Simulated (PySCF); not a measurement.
# HfCl4 (hafnium tetrachloride) at 5 levels

Aim: a comparison of 5 runs (HF/def2-SVP, PBE0/def2-SVP, BP86/def2-TZVP, MP2/def2-SVPD, MP2/def2-TZVP) of HfCl4 (hafnium tetrachloride). 

The results are computed with PySCF 2.14.0.

**1. The system as given**

HfCl4: 5 atoms, total charge 0, spin state singlet. SMILES: `[Cl][Hf]([Cl])([Cl])[Cl]`. The coordinates come from a PBE0-D4/def2-TZVP relaxation.

Bond lengths: Cl1–Hf2 2.318 Å, Hf2–Cl3 2.318 Å, Hf2–Cl4 2.318 Å, Hf2–Cl5 2.318 Å. Angles: Cl1–Hf2–Cl3 109.5°, Cl1–Hf2–Cl4 109.5°, Cl1–Hf2–Cl5 109.5°, Cl3–Hf2–Cl4 109.5°, Cl3–Hf2–Cl5 109.5°, Cl4–Hf2–Cl5 109.5°.

**2. Energy and forces at HF/def2-SVP (core potential) (run 1)**

Input file geometry.xyz:

```xyz
5

Cl    -0.049920    -0.218520     2.307050
Hf     0.000120    -0.000030     0.000030
Cl     1.506260    -1.521760    -0.888040
Cl    -2.112190    -0.411630    -0.860750
Cl     0.655730     2.151940    -0.558290
```

Input file calc.py:

```python
import pyscf.grad
from pyscf import gto, scf

molecule = gto.M(
    atom='geometry.xyz',
    basis='def2-svp',
    ecp={'Hf': 'def2-svp'},
    verbose=4,
    max_memory=1860,
    spin=0,
)

mf = scf.RHF(molecule)
mf.conv_tol = 1e-10
mf.kernel()
if not mf.converged:
    mf = mf.newton().run(mf.mo_coeff, mf.mo_occ)

etot = mf.e_tot
print('E(%s) = %.9f' % ('HF', etot))
grad = mf.Gradients().kernel()
dip = mf.dip_moment()
pop, q = mf.mulliken_pop()
```

On the command line:

```
$ OMP_NUM_THREADS=1 python calc.py
```

Log:

```text
PySCF version 2.14.0

[INPUT] num. atoms = 5
[INPUT] num. electrons = 80
[INPUT] charge = 0
[INPUT] spin (= nelec alpha-beta = 2S) = 0
[INPUT] symmetry False subgroup None
[INPUT] Mole.unit = angstrom
[INPUT] Symbol           X                Y                Z      unit          X                Y                Z       unit  Magmom
[INPUT]  1 Cl    -0.049920000000  -0.218520000000   2.307050000000 AA   -0.094335128138  -0.412942952740   4.359692655678 Bohr   0.0
[INPUT]  2 Hf     0.000120000000  -0.000030000000   0.000030000000 AA    0.000226767135  -0.000056691784   0.000056691784 Bohr   0.0
[INPUT]  3 Cl     1.506260000000  -1.521760000000  -0.888040000000 AA    2.846418872387  -2.875709627318  -1.678152387659 Bohr   0.0
[INPUT]  4 Cl    -2.112190000000  -0.411630000000  -0.860750000000 AA   -3.991460623045  -0.777867964655  -1.626581761719 Bohr   0.0
[INPUT]  5 Cl     0.655730000000   2.151940000000  -0.558290000000 AA    1.239150111661   4.066577236497  -1.055015198083 Bohr   0.0

[... 46 lines left out ...]
converged SCF energy = -1885.23686558839
[... 12 lines left out ...]
Dipole moment(X, Y, Z, Debye):  0.00049, -0.00011,  0.00016
[... 71 lines left out ...]
pop of  3 Cl 3s           1.19977
pop of  3 Cl 4s           0.76060
pop of  3 Cl 2px          1.98021
pop of  3 Cl 2py          1.98090
pop of  3 Cl 2pz          1.98081
pop of  3 Cl 3px          0.68470
pop of  3 Cl 3py          0.70607
pop of  3 Cl 3pz          0.70323
pop of  3 Cl 4px          1.04524
pop of  3 Cl 4py          1.14395
pop of  3 Cl 4pz          1.13081
pop of  3 Cl 3dxy         0.00348
pop of  3 Cl 3dyz         0.00074
pop of  3 Cl 3dz^2        0.00201
pop of  3 Cl 3dxz         0.00462
pop of  3 Cl 3dx2-y2      0.00456
pop of  4 Cl 1s           1.99946
pop of  4 Cl 2s           1.99149
pop of  4 Cl 3s           1.19977
pop of  4 Cl 4s           0.76061
pop of  4 Cl 2px          1.98086
pop of  4 Cl 2py          1.98019
pop of  4 Cl 2pz          1.98088
pop of  4 Cl 3px          0.70478
pop of  4 Cl 3py          0.68386
pop of  4 Cl 3pz          0.70536
pop of  4 Cl 4px          1.13798
pop of  4 Cl 4py          1.04138
pop of  4 Cl 4pz          1.14069
pop of  4 Cl 3dxy         0.00413
pop of  4 Cl 3dyz         0.00392
pop of  4 Cl 3dz^2        0.00194
pop of  4 Cl 3dxz         0.00061
pop of  4 Cl 3dx2-y2      0.00481
 ** Mulliken atomic charges  **
charge of    0Cl =     -0.32272
charge of    1Hf =      1.29084
charge of    2Cl =     -0.32274
charge of    3Cl =     -0.32267
charge of    4Cl =     -0.32271
```

It took 28 s on 1 thread of Intel Xeon at 2.50GHz (Skylake/Cascade Lake), shared host; peak memory 0.23 GiB.

**3. Energy and forces at PBE0/def2-SVP (core potential) (run 2)**

Input file run.py:

```python
from pyscf import gto, dft

mol = gto.Mole()
mol.atom = [
    ('Cl', (-0.049920, -0.218520, 2.307050)),
    ('Hf', (0.000120, -0.000030, 0.000030)),
    ('Cl', (1.506260, -1.521760, -0.888040)),
    ('Cl', (-2.112190, -0.411630, -0.860750)),
    ('Cl', (0.655730, 2.151940, -0.558290)),
]
mol.ecp = {'Hf': 'def2-svp'}
mol.max_memory = 1860
mol.verbose = 4
mol.basis = 'def2-svp'
mol.charge = 0
mol.build()

mf = dft.RKS(mol, xc='pbe0')
mf.conv_tol = 1e-10
mf.grids.level = 5
mf.kernel()
if not mf.converged:
    mf = mf.newton().run(mf.mo_coeff, mf.mo_occ)

etot = mf.e_tot
print('E(%s) = %.9f' % ('PBE0', etot))
grad = mf.nuc_grad_method().kernel()
mf.analyze()
```

On the command line:

```
$ OMP_NUM_THREADS=1 python run.py
```

Log:

```text
PySCF version 2.14.0

[INPUT] num. atoms = 5
[INPUT] num. electrons = 80
[INPUT] charge = 0
[INPUT] spin (= nelec alpha-beta = 2S) = 0
[INPUT] symmetry False subgroup None
[INPUT] Mole.unit = angstrom
[INPUT] Symbol           X                Y                Z      unit          X                Y                Z       unit  Magmom
[INPUT]  1 Cl    -0.049920000000  -0.218520000000   2.307050000000 AA   -0.094335128138  -0.412942952740   4.359692655678 Bohr   0.0
[INPUT]  2 Hf     0.000120000000  -0.000030000000   0.000030000000 AA    0.000226767135  -0.000056691784   0.000056691784 Bohr   0.0
[INPUT]  3 Cl     1.506260000000  -1.521760000000  -0.888040000000 AA    2.846418872387  -2.875709627318  -1.678152387659 Bohr   0.0
[INPUT]  4 Cl    -2.112190000000  -0.411630000000  -0.860750000000 AA   -3.991460623045  -0.777867964655  -1.626581761719 Bohr   0.0
[INPUT]  5 Cl     0.655730000000   2.151940000000  -0.558290000000 AA    1.239150111661   4.066577236497  -1.055015198083 Bohr   0.0

[... 57 lines left out ...]
converged SCF energy = -1887.95196683456
[... 25 lines left out ...]
MO #4   energy= -101.701411955079  occ= 2
[... 9 lines left out ...]
MO #14  energy= -7.28764205201758  occ= 2
[... 9 lines left out ...]
MO #24  energy= -1.41819367661789  occ= 2
[... 9 lines left out ...]
MO #34  energy= -0.397763614865136 occ= 2
[... 9 lines left out ...]
MO #44  energy= -0.0462468703710485 occ= 0
[... 9 lines left out ...]
MO #54  energy= 0.205935101661871  occ= 0
[... 9 lines left out ...]
MO #64  energy= 0.608262032643747  occ= 0
[... 9 lines left out ...]
MO #74  energy= 0.759018995256053  occ= 0
[... 9 lines left out ...]
MO #84  energy= 0.884926638412597  occ= 0
[... 9 lines left out ...]
MO #94  energy= 1.11078656174091   occ= 0
[... 9 lines left out ...]
MO #104 energy= 706.829501235521   occ= 0
[... 73 lines left out ...]
pop of  3 Cl 4s           0.00376
pop of  3 Cl 2px          1.99986
pop of  3 Cl 2py          1.99994
pop of  3 Cl 2pz          1.99993
pop of  3 Cl 3px          1.59741
pop of  3 Cl 3py          1.90322
pop of  3 Cl 3pz          1.86235
pop of  3 Cl 4px          0.00277
pop of  3 Cl 4py          0.00242
pop of  3 Cl 4pz          0.00430
pop of  3 Cl 3dxy         0.00306
pop of  3 Cl 3dyz         0.00070
pop of  3 Cl 3dz^2        0.00195
pop of  3 Cl 3dxz         0.00372
pop of  3 Cl 3dx2-y2      0.00325
pop of  4 Cl 1s           2.00000
pop of  4 Cl 2s           1.99983
pop of  4 Cl 3s           1.92518
pop of  4 Cl 4s           0.00398
pop of  4 Cl 2px          1.99994
pop of  4 Cl 2py          1.99986
pop of  4 Cl 2pz          1.99994
pop of  4 Cl 3px          1.88461
pop of  4 Cl 3py          1.58552
pop of  4 Cl 3pz          1.89305
pop of  4 Cl 4px          0.00281
pop of  4 Cl 4py          0.00267
pop of  4 Cl 4pz          0.00283
pop of  4 Cl 3dxy         0.00350
pop of  4 Cl 3dyz         0.00337
pop of  4 Cl 3dz^2        0.00151
pop of  4 Cl 3dxz         0.00064
pop of  4 Cl 3dx2-y2      0.00341
 ** Mulliken atomic charges  **
charge of    0Cl =     -0.31344
charge of    1Hf =      1.25549
charge of    2Cl =     -0.31582
charge of    3Cl =     -0.31361
charge of    4Cl =     -0.31261
Dipole moment(X, Y, Z, Debye):  0.00021, -0.00004,  0.00009
```

It took 65 s on 1 thread of Intel Xeon at 2.50GHz (Skylake/Cascade Lake), shared host; peak memory 1 GiB.

Runs 3 to 4 aren't shown in full; the table further down has their settings and results.

**4. Energy and forces at MP2/def2-TZVP (core potential) (run 5)**

Input file run.py:

```python
import pyscf.grad
from pyscf import gto, mp

mol = gto.Mole()
mol.atom = '''
Cl    -0.094335    -0.412943     4.359693
Hf     0.000227    -0.000057     0.000057
Cl     2.846419    -2.875710    -1.678152
Cl    -3.991461    -0.777868    -1.626582
Cl     1.239150     4.066577    -1.055015
'''
mol.spin = 0
mol.unit = 'bohr'
mol.verbose = 4
mol.max_memory = 1860
mol.ecp = {'Hf': 'def2-svp'}
mol.basis = 'def2-tzvp'
mol.build()

mf = mol.RHF()
mf.conv_tol = 1e-10
mf.kernel()
if not mf.converged:
    mf = mf.newton().run(mf.mo_coeff, mf.mo_occ)

pt = mp.MP2(mf, frozen=20).run()
etot = pt.e_tot
print('Final energy', etot)
grad = pt.Gradients().kernel()
mf.analyze()
```

On the command line:

```
$ OMP_NUM_THREADS=1 python run.py
```

Log:

```text
PySCF version 2.14.0

[INPUT] num. atoms = 5
[INPUT] num. electrons = 80
[INPUT] charge = 0
[INPUT] spin (= nelec alpha-beta = 2S) = 0
[INPUT] symmetry False subgroup None
[INPUT] Mole.unit = bohr
[INPUT] Symbol           X                Y                Z      unit          X                Y                Z       unit  Magmom
[INPUT]  1 Cl    -0.049919932192  -0.218520025009   2.307050182207 AA   -0.094335000000  -0.412943000000   4.359693000000 Bohr   0.0
[INPUT]  2 Hf     0.000120123227  -0.000030163101   0.000030163101 AA    0.000227000000  -0.000057000000   0.000057000000 Bohr   0.0
[INPUT]  3 Cl     1.506260067530  -1.521760197215  -0.888039794860 AA    2.846419000000  -2.875710000000  -1.678152000000 Bohr   0.0
[INPUT]  4 Cl    -2.112190199476  -0.411630018704  -0.860750126093 AA   -3.991461000000  -0.777868000000  -1.626582000000 Bohr   0.0
[INPUT]  5 Cl     0.655729940912   2.151939874851  -0.558289895179 AA    1.239150000000   4.066577000000  -1.055015000000 Bohr   0.0

[... 73 lines left out ...]
MO #1   energy= -104.845812503868  occ= 2
[... 16 lines left out ...]
MO #18  energy= -8.04191932374239  occ= 2
[... 16 lines left out ...]
MO #35  energy= -0.504200381493431 occ= 2
[... 16 lines left out ...]
MO #52  energy= 0.253001368463449  occ= 0
[... 16 lines left out ...]
MO #69  energy= 0.577007377544902  occ= 0
[... 16 lines left out ...]
MO #86  energy= 0.865192843817457  occ= 0
[... 16 lines left out ...]
MO #103 energy= 1.47491626616587   occ= 0
[... 16 lines left out ...]
MO #120 energy= 2.18465899923505   occ= 0
[... 16 lines left out ...]
MO #137 energy= 2.38221668761401   occ= 0
[... 16 lines left out ...]
MO #154 energy= 2.61901774249025   occ= 0
[... 16 lines left out ...]
MO #171 energy= 11.4881106111136   occ= 0
[... 16 lines left out ...]
MO #188 energy= 742.561711473258   occ= 0
[... 157 lines left out ...]
pop of  4 Cl 5s           0.00025
pop of  4 Cl 2px          1.99998
pop of  4 Cl 2py          1.99985
pop of  4 Cl 2pz          1.99998
pop of  4 Cl 3px          1.93998
pop of  4 Cl 3py          1.84080
pop of  4 Cl 3pz          1.94288
pop of  4 Cl 4px          0.00499
pop of  4 Cl 4py          0.02561
pop of  4 Cl 4pz          0.00439
pop of  4 Cl 5px          0.00070
pop of  4 Cl 5py          0.00298
pop of  4 Cl 5pz          0.00063
pop of  4 Cl 6px          0.00058
pop of  4 Cl 6py          0.00270
pop of  4 Cl 6pz          0.00052
pop of  4 Cl 3dxy         0.01377
pop of  4 Cl 3dyz         0.01272
pop of  4 Cl 3dz^2        0.00718
pop of  4 Cl 3dxz         0.00192
pop of  4 Cl 3dx2-y2      0.01830
pop of  4 Cl 4dxy         0.00561
pop of  4 Cl 4dyz         0.00495
pop of  4 Cl 4dz^2        0.00330
pop of  4 Cl 4dxz         0.00071
pop of  4 Cl 4dx2-y2      0.00860
pop of  4 Cl 4f-3         0.00130
pop of  4 Cl 4f-2         0.00049
pop of  4 Cl 4f-1         0.00091
pop of  4 Cl 4f+0         0.00057
pop of  4 Cl 4f+1         0.00012
pop of  4 Cl 4f+2         0.00082
pop of  4 Cl 4f+3         0.00140
 ** Mulliken atomic charges  **
charge of    0Cl =     -0.80964
charge of    1Hf =      3.24742
charge of    2Cl =     -0.81520
charge of    3Cl =     -0.81014
charge of    4Cl =     -0.81244
Dipole moment(X, Y, Z, Debye):  0.00038, -0.00008,  0.00014
```

It took 6.6 min on 1 thread of Intel Xeon at 2.50GHz (Skylake/Cascade Lake), shared host; peak memory 2.7 GiB.

**5. Overview of the runs**

```csv
run,level,integration grid,frozen core orbitals,energy (Eh),dipole moment (D) of the reference,HOMO energy (eV),LUMO energy (eV),wall time
1,HF/def2-SVP (core potential),–,–,-1885.236866,0.00,-13.05,1.55,28 s
2,PBE0/def2-SVP (core potential),5,–,-1887.951967,0.00,-9.75,-2.16,65 s
3,BP86/def2-TZVP (core potential),5,–,-1889.466822,0.00,-8.43,-3.08,3.6 min
4,MP2/def2-SVPD (core potential),–,20,-1886.062214,0.00,-13.07,1.18,2.3 min
5,MP2/def2-TZVP (core potential),–,20,-1886.896799,0.00,-12.98,1.61,6.6 min
```

**6. Results**

| quantity | value |
| --- | --- |
| run 5: total energy | -1886.89680 Eh |
| run 5: dipole moment (Hartree–Fock density) | 0.00 D |
| run 5: HOMO energy (Hartree–Fock orbitals) | -12.98 eV |
| run 5: LUMO energy (Hartree–Fock orbitals) | 1.61 eV |
| run 5: HOMO–LUMO gap (Hartree–Fock orbitals) | 14.59 eV |
| run 5: correlation energy (20 core orbitals frozen) | -1018.2 mEh |
| run 5: largest force on an atom | 0.117 eV/Å |

**Reading.** Over runs 1, 2, 3 the HOMO–LUMO gap runs from 5.36 eV (BP86/def2-TZVP) to 14.60 eV (HF/def2-SVP). The two ends differ in method and basis. Totals of different functionals can't be ranked against each other. All runs together took 14 min, the longest 6.6 min.
